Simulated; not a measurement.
# Fe2Pt3: a closer look at a trial structure, part 2 of 4

The task, for Fe2Pt3: compute bands, density of states and charges, tighten the relaxation and test it by its phonons.

DFT PBE, scalar-relativistic, plane waves, PAW.

## Step 3: Tight relaxation for the response runs, on the response runs' mesh and smearing

input.yaml

```yaml
crystal:
  lattice:
    - [4.2933057067, -1.9395169775, -0.0024119767]
    - [4.2933057067, 1.9395169775, -0.0024119767]
    - [-4.1383649444, 0.0, 4.3398300803]
  atoms:
    - { symbol: Fe, position: [0.4078429643, 0.4078429643, 0.7085554513], spin: 3.36 }
    - { symbol: Fe, position: [0.5921570357, 0.5921570357, 0.2914445487], spin: 3.36 }
    - { symbol: Pt, position: [0.0, 0.0, 0.5], spin: 0.37 }
    - { symbol: Pt, position: [0.7993833976, 0.7993833976, 0.885032957], spin: 0.42 }
    - { symbol: Pt, position: [0.2006166024, 0.2006166024, 0.114967043], spin: 0.42 }
basis:
  ecutwfc: 420
kpoints:
  mp_grid: { grid: [12, 12, 10] }
hamiltonian:
  xc: pbe
scf:
  occupations: { method: gaussian, width: 0.2 }
output:
  forces: true
  stress: true
  eigenvalues: true
  populations: true
magnetization:
  spin_polarized: true
relax:
  adjacent_minimum: "off"
  f_tol: 0.001
  max_steps: 60
  cell: { stress_tol: 0.01 }
```

Command:

```sh
dft run input.yaml --threads 4 --pin off --max-ram 8192MiB --backend cpu --events-out ev --progress --plain --runs-dir out
```

What it wrote:

```text
Warning: RAYON_NUM_THREADS=4 ignored (pool sized by the plan → 4); use --threads N
Engine: dft, x86_64-unknown-linux-gnu
Pseudopotentials: kind: paw
Pseudopotential: Fe, paw, valence charge 16, recommended cutoff 420 eV (normal), Fe.paw
Pseudopotential: Pt, paw, valence charge 18, recommended cutoff 420 eV (normal), Pt.paw
Functional definition: PBE
  parameter kappa = 0.804
  parameter beta = 0.06672455060314922
  exchange = pbe_x(kappa = kappa, mu = beta*pi^2/3)
  correlation = pbe_c(beta = beta)
Crystal: 5 atoms, lattice volume = 72.236 Å³
Basis set: ecut = 420 eV, 1397 PW (Γ), exchange–correlation on 64×64×90 points (8 copies of the dense FFT grid, shifted against one another)
Bands: 57, of which v1, the nominal top of the filled ones, is band 43 counted from 1 (42 counted from 0)
Symmetry: 4 space group operations
Space group: C2/m (ITA 12), of the structure as read, at distance tolerance 4.2e-5 Å
Magnetic group: BNS 12.58 (UNI 65), of the structure as read, at distance tolerance 4.2e-5 Å
k-points: 398 of 1440
Non-local potential: Fe, projectors of the file, l = 0: 3, l = 1: 2, l = 2: 3, l = 3: 1
Non-local potential: Pt, projectors of the file, l = 0: 3, l = 1: 2, l = 2: 2, l = 3: 1
PAW form: soft (Blöchl's): semilocal exchange-correlation on the pseudo side does not see the compensation charge
PAW one-centre angular grid: Fe, 590 points (default); XC on 64 Gauss nodes
PAW one-centre angular grid: Pt, 590 points (default); XC on 64 Gauss nodes
Initial density: superposition of atomic densities (chi_scale 0.1, normalization cell)
Starting moments: Σ|m| = 7.93 μB on 5 of 5 sites
Initial wavefunctions: pseudopotential atomic-orbital guess
Functional: x = pbe(κ = 0.804, μ = 0.2195149727645171), c = pbe(β = 0.06672455060314922)
SCF iter   1: F=—  HF=-46530.978802 eV  |F-HF|=—  |Δ(HF+E_count)|=         —  Δρ=4.65e-2 (↑3.55e-2 ↓4.65e-2)  dr2=5.26e0  dr2_m=1.23e-1  M=7.155 μB ∫|m|=7.324 μB  β_m=0.30  ethr=3.10e-3  ⟨swp⟩=5.2  Hψ=141540  notcnv=0  defer=322
Mixer restart at iter 1: flushing history
preconditioner: auto → Kerker (q_TF=auto, 2.809 Å⁻¹)  [metal: Δε(μ)=0.001 eV  Ē_g=9.216 eV  σ=0.200 eV  W_gap=0.00  n_scr=24 (ndim 8)  ℏωp=29.6 eV  f_vac=0.000  D(μ)=4.34/eV (n_scr^D=44)]
spin=Collinear: Kerker preconditioning applied to the charge; magnetization (m = ρ↑ − ρ↓) channel mixes plain (no charge-response kernel on spin).
SCF iter   2: F=—  HF=-46530.816698 eV  |F-HF|=—  |Δ(HF+E_count)|=   1.62e-1  Δρ=3.28e-2 (↑2.57e-2 ↓3.28e-2)  dr2=3.02e0  dr2_m=6.05e-2  M=7.081 μB ∫|m|=7.305 μB  β_m=0.65  ethr=3.10e-3  ⟨swp⟩=2.0  Hψ=58291  notcnv=0  defer=4436
SCF iter   3: F=—  HF=-46531.044713 eV  |F-HF|=—  |Δ(HF+E_count)|=   2.28e-1  Δρ=1.32e-2 (↑1.32e-2 ↓7.51e-3)  dr2=1.49e-1  dr2_m=1.35e-2  M=6.937 μB ∫|m|=7.307 μB  β_m=0.62  ethr=3.10e-3  ⟨swp⟩=2.2  Hψ=70638  notcnv=0  defer=4463
SCF iter   4: F=—  HF=-46531.001806 eV  |F-HF|=—  |Δ(HF+E_count)|=         —  Δρ=6.25e-3 (↑4.07e-3 ↓6.25e-3)  dr2=1.02e-1  dr2_m=3.58e-3  M=6.948 μB ∫|m|=7.329 μB  β_m=0.62  ethr=1.73e-4  ⟨swp⟩=2.0  Hψ=85937  notcnv=0  defer=4417
Mixer restart at iter 4: flushing history
SCF iter   5: F=—  HF=-46530.987689 eV  |F-HF|=—  |Δ(HF+E_count)|=   1.41e-2  Δρ=3.90e-3 (↑3.89e-3 ↓3.90e-3)  dr2=2.25e-2  dr2_m=4.67e-4  M=6.992 μB ∫|m|=7.381 μB  β_m=0.59  ethr=1.19e-4  ⟨swp⟩=2.0  Hψ=58593  notcnv=0  defer=4369
SCF iter   6: F=—  HF=-46530.994244 eV  |F-HF|=—  |Δ(HF+E_count)|=   6.56e-3  Δρ=1.76e-3 (↑1.76e-3 ↓1.70e-3)  dr2=4.45e-3  dr2_m=9.52e-4  M=7.004 μB ∫|m|=7.398 μB  β_m=0.70  ethr=2.62e-5  ⟨swp⟩=2.0  Hψ=78839  notcnv=0  defer=4400
SCF iter   7: F=—  HF=-46530.998642 eV  |F-HF|=—  |Δ(HF+E_count)|=   4.40e-3  Δρ=2.34e-3 (↑6.16e-4 ↓2.34e-3)  dr2=4.73e-3  dr2_m=7.34e-4  M=7.029 μB ∫|m|=7.428 μB  β_m=0.85  ethr=5.17e-6  ⟨swp⟩=2.4  Hψ=69818  notcnv=0  defer=4400
SCF iter   8: F=—  HF=-46530.999679 eV  |F-HF|=—  |Δ(HF+E_count)|=   1.04e-3  Δρ=6.41e-4 (↑2.46e-4 ↓6.41e-4)  dr2=2.65e-4  dr2_m=8.11e-5  M=7.029 μB ∫|m|=7.429 μB  β_m=0.85  ethr=5.17e-6  ⟨swp⟩=1.9  Hψ=52297  notcnv=0  defer=4400
SCF iter   9: F=—  HF=-46530.999836 eV  |F-HF|=—  |Δ(HF+E_count)|=   1.57e-4  Δρ=1.30e-4 (↑1.03e-4 ↓1.30e-4)  dr2=1.10e-5  dr2_m=6.39e-6  M=7.030 μB ∫|m|=7.431 μB  β_m=0.92  ethr=3.08e-7  ⟨swp⟩=2.0  Hψ=64591  notcnv=0  defer=4402
SCF iter  10: F=—  HF=-46530.999850 eV  |F-HF|=—  |Δ(HF+E_count)|=   1.47e-5  Δρ=4.91e-5 (↑2.47e-5 ↓4.91e-5)  dr2=1.71e-6  dr2_m=5.80e-7  M=7.031 μB ∫|m|=7.432 μB  β_m=0.96  ethr=1.27e-8  ⟨swp⟩=2.0  Hψ=63936  notcnv=0  defer=4402
SCF iter  11: F=—  HF=-46530.999852 eV  |F-HF|=—  |Δ(HF+E_count)|=   1.16e-6  Δρ=5.43e-6 (↑2.74e-6 ↓5.43e-6)  dr2=3.80e-8  dr2_m=2.64e-9  M=7.031 μB ∫|m|=7.433 μB  β_m=0.98  ethr=1.98e-9  ⟨swp⟩=2.0  Hψ=63865  notcnv=0  defer=4402
SCF iter  12: F=-46530.999852 eV  HF=-46530.999852 eV  |F-HF|=4.94e-8  |Δ(HF+E_count)|=   7.10e-9  Δρ=5.73e-6 (↑1.73e-6 ↓5.73e-6)  dr2=5.38e-8  dr2_m=3.19e-9  M=7.031 μB ∫|m|=7.433 μB  ethr=4.42e-11  ⟨swp⟩=6.9  Hψ=183551  notcnv=0
SCF 1 converged in 12 iterations: F = -46530.999852 eV  dr2 = 5.38e-8
relax step   1: F+E_penalty+E_count = -46530.99985153 eV  Δ(F+E_penalty+E_count) = +0.000e0 eV  max|allowed force component| = 9.803e-3 eV/Å  Δτ_max = 0.0000 Å  P = +0.030 GPa  Ω = 72.236 Å³  (12 SCF iters, dr2 threshold 1.00e-7 eV, accepted)
[... 15 lines left out ...]
relax step   2: F+E_penalty+E_count = -46530.99985035 eV  Δ(F+E_penalty+E_count) = +1.173e-6 eV  max|allowed force component| = 5.343e-3 eV/Å  Δτ_max = 0.0009 Å  P = -0.019 GPa  Ω = 72.253 Å³  energy of the carried Pulay correction = -8.260e-6 eV  (7 SCF iters, dr2 threshold 8.98e-9 eV, accepted)
[... 11 lines left out ...]
relax step   3: F+E_penalty+E_count = -46530.99985794 eV  Δ(F+E_penalty+E_count) = -7.590e-6 eV  max|allowed force component| = 1.209e-3 eV/Å  Δτ_max = 0.0003 Å  P = -0.000 GPa  Ω = 72.247 Å³  energy of the carried Pulay correction = -5.198e-6 eV  (6 SCF iters, dr2 threshold 5.59e-9 eV, accepted)
[... 11 lines left out ...]
relax step   4: F+E_penalty+E_count = -46530.99985859 eV  Δ(F+E_penalty+E_count) = -6.458e-7 eV  max|allowed force component| = 3.451e-4 eV/Å  Δτ_max = 0.0002 Å  P = +0.001 GPa  Ω = 72.246 Å³  energy of the carried Pulay correction = -5.061e-6 eV  (6 SCF iters, dr2 threshold 9.13e-11 eV, accepted)
[... 12 lines left out ...]
relax step   5: F+E_penalty+E_count = -46530.99986224 eV  Δ(F+E_penalty+E_count) = -3.657e-6 eV  max|allowed force component| = 3.453e-4 eV/Å  Δτ_max = 0.0000 Å  P = +0.001 GPa  Ω = 72.246 Å³  stress off target by 3.34e-3 GPa  SCF on the basis re-selected at this cell (its energy is not comparable with the rows above)  (7 SCF iters)
basis re-selected at this cell: Δ(F+E_penalty+E_count) = -3.657e-6 eV, ΔP = -0.000 GPa vs the last step (what re-selecting the basis moved, of the pressure what is left beyond the Pulay correction that the steps carried, after the strain that the cell walked since its last selection, with what the two solves' SCF thresholds leave and, on support functions, any second-order correction that the steps lacked; it is no measure of the basis error at this ecutwfc). This SCF's stress stands 3.34e-3 GPa from its target on what of the cell is left free (relax.cell.stress_tol is 1.00e-2 GPa) and its largest allowed force component is 3.45e-4 eV/Å (relax.f_tol is 1.00e-3 eV/Å): within both
SCF converged after 7 iterations
Magnetization: 7.0309 μB (46.5155 up, 39.4845 down)
Absolute magnetization: 7.4346 μB (∫|ρ↑−ρ↓|, with the PAW one-centre terms)
Spin contamination: 0.2569 ħ² per cell (⟨S²⟩ above its minimum at these occupations)
Per-site moments (μB) at R_I (Å): [(3.045505242755004, 1.097197722964668), (3.045505242755003, 1.097197722964668), (0.3266459429056877, 1.1161938684654211), (0.3704046266823138, 1.0985624301677719), (0.37040462668231366, 1.0985624301677719)]
Free energy (F): -46530.999862 eV
Harris-Foulkes:  -46530.999862 eV  (|F-HF|=1.46e-11)
Internal energy: -46530.915756 eV  (E = F + TS)
E sigma→0 (E₀):  -46530.957809 eV
Entropy (-TS):   -0.084107 eV (-16.821 meV/atom)
Fermi energy:    20.498328 eV
--- Per-component energies (eV) ---
  E_band       = -918.085613
  E_kinetic    = 2603.253188
  E_local      = -8943.281760  (includes V_loc(G=0)·N_el)
  E_nonlocal   = 1044.690848
  E_hartree    = 3527.690314
  E_xc         = -1018.872286
  E_vxc        = -1209.046709  (∫ρ·V_xc dr)
  E_paw        = -31098.453624  (= ΣΔE_a)
  E_vpaw       = -1469.084195  (= ΣTr[D̂ρ^β])
  E_aug_tail   = 0.002345  (compensation charges beyond the density's cutoff)
  E_ewald      = -12645.944782
  E_smearing   = -0.084107  (= −TS)
  E_closure    = 0.000000  (closes the sum)
  Σ components = -46530.999862   (vs F -46530.999862, Δ=0.00e0)
--- Forces (eV/Å), atoms counted from 1 ---
  atom   1  Fe     0.00010782     0.00000000     0.00027846
  atom   2  Fe    -0.00010782    -0.00000000    -0.00027846
  atom   3  Pt     0.00000000     0.00000000    -0.00000000
  atom   4  Pt    -0.00034531    -0.00000000    -0.00021402
  atom   5  Pt     0.00034531     0.00000000     0.00021402
  max |Σ_I F_I| component: 0.00e0 eV/Å
--- Stress (GPa, compression-positive) ---
       -0.000490      -0.000000       0.001202
       -0.000000       0.003339       0.000000
        0.001202       0.000000      -0.000952
  P = ⅓ Tr σ = 0.0006 GPa (0.006 kbar)
--- Band table (eV; the first three rows and the last of 796) ---
  k-point 0 ↑: bands = ["-78.0635", "-78.0445", "-77.9722", "-68.5464", "-68.5354", "-34.6431", "-34.6404", "-34.5993", "-34.5826", "-34.5414", "-34.4669", "-32.4084", "-32.3998", "-32.3383", "-32.3328", "-32.3192", "-32.2010", "-32.1799", "-32.1672", "-32.1149", "10.9202", "14.9042", "15.1948", "15.3087", "15.4900", "15.6241", "15.6825", "15.7625", "16.1101", "16.2932", "16.4825", "16.5870", "16.9459", "17.0801", "17.2462", "17.3503", "18.1226", "18.2985", "18.4917", "18.7223", "18.8304", "18.9624", "19.0260", "19.5855", "19.7496", "20.3289", "23.1044", "23.4950", "24.6092", "25.1348", "29.1419", "29.3596", "29.4420", "29.7589", "29.9111", "30.1416", "30.2601"]
[... 3 lines left out ...]
--- Relaxed structure (4 steps of the walk, 4 accepted, 1 SCFs on fresh bases) ---
  F+E_penalty+E_count = -46530.99986224 eV   max|allowed force component| = 3.453e-4 eV/Å   (the final SCF, on the basis selected at the relaxed cell)
  cell:  # Å, volume = 72.2465 Å³
    - [4.293723704958719, -1.9397344049135474, -0.0027074038109696323]
    - [4.293723704958719, 1.9397344049135474, -0.0027074038109696323]
    - [-4.139066493015573, -4.7067038707200095e-21, 4.3398176957120045]
  atoms:
    - { symbol: Fe, position: [0.40791486468390203, 0.40791486468390203, 0.7087244210440656] }
    - { symbol: Fe, position: [0.5920851353160981, 0.5920851353160981, 0.29127557895593426] }
    - { symbol: Pt, position: [-2.7755575615628914e-17, -2.7755575615628914e-17, 0.5] }
    - { symbol: Pt, position: [0.7992894177430223, 0.7992894177430223, 0.8849760602238511] }
    - { symbol: Pt, position: [0.2007105822569779, 0.2007105822569779, 0.11502393977614889] }
--- Löwdin populations: 5 sites ---
  site symbol       q [e]    m [muB]
     0     Fe     15.5211     3.0579
     1     Fe     15.5211     3.0579
     2     Pt     18.0295     0.3277
     3     Pt     18.0096     0.3862
     4     Pt     18.0096     0.3862
  spilling = 0.010569 (of n_electrons = 86.000000)
```

Run time: 2 min. Hardware: 4 threads of AMD EPYC 9R45 (Zen 5), shared host; peak memory 2.3 GiB.

Relaxation path:

```
step  energy from step 1 (eV/cell)  largest force component (eV/Å)  pressure (GPa)  volume (Å³)
   1                        0.0000                          0.0098            0.03        72.24
   2                        0.0000                          0.0053           -0.02        72.25
   3                        0.0000                          0.0012            0.00        72.25
   4                        0.0000                          0.0003            0.00        72.25
   5                        0.0000                          0.0003            0.00        72.25
```

Step 1 is the start. Step 5 repeats the geometry before it on a plane-wave basis chosen anew for that cell, so its energy need not be comparable with the rows above.

Lengths and angles in the start's conventional setting:

|  | before | after | change |
| --- | --- | --- | --- |
| a (Å) | 8.587 | 8.587 | 0.0 % |
| b (Å) | 3.879 | 3.879 | 0.0 % |
| c (Å) | 5.997 | 5.997 | 0.0 % |
| volume (Å³/atom) | 14.45 | 14.45 | 0.0 % |
| shortest distance (Å) | 2.661 | 2.660 | -0.1 % |
| space group (0.01 Å) | C2/m | C2/m | same |

Forces and stress were held to the start's 4 operations: a distortion of lower symmetry was not tested.

Site by site:

```
atom  moment in the atom's sphere (μB)  Löwdin electrons
 Fe1                              3.05             15.52
 Fe2                              3.05             15.52
 Pt3                              0.33             18.03
 Pt4                              0.37             18.01
 Pt5                              0.37             18.01
```

The Löwdin counts miss 0.91 of the 86 electrons, which the atomic orbitals do not span, so they are no charges.

[end of part 2 of 4]
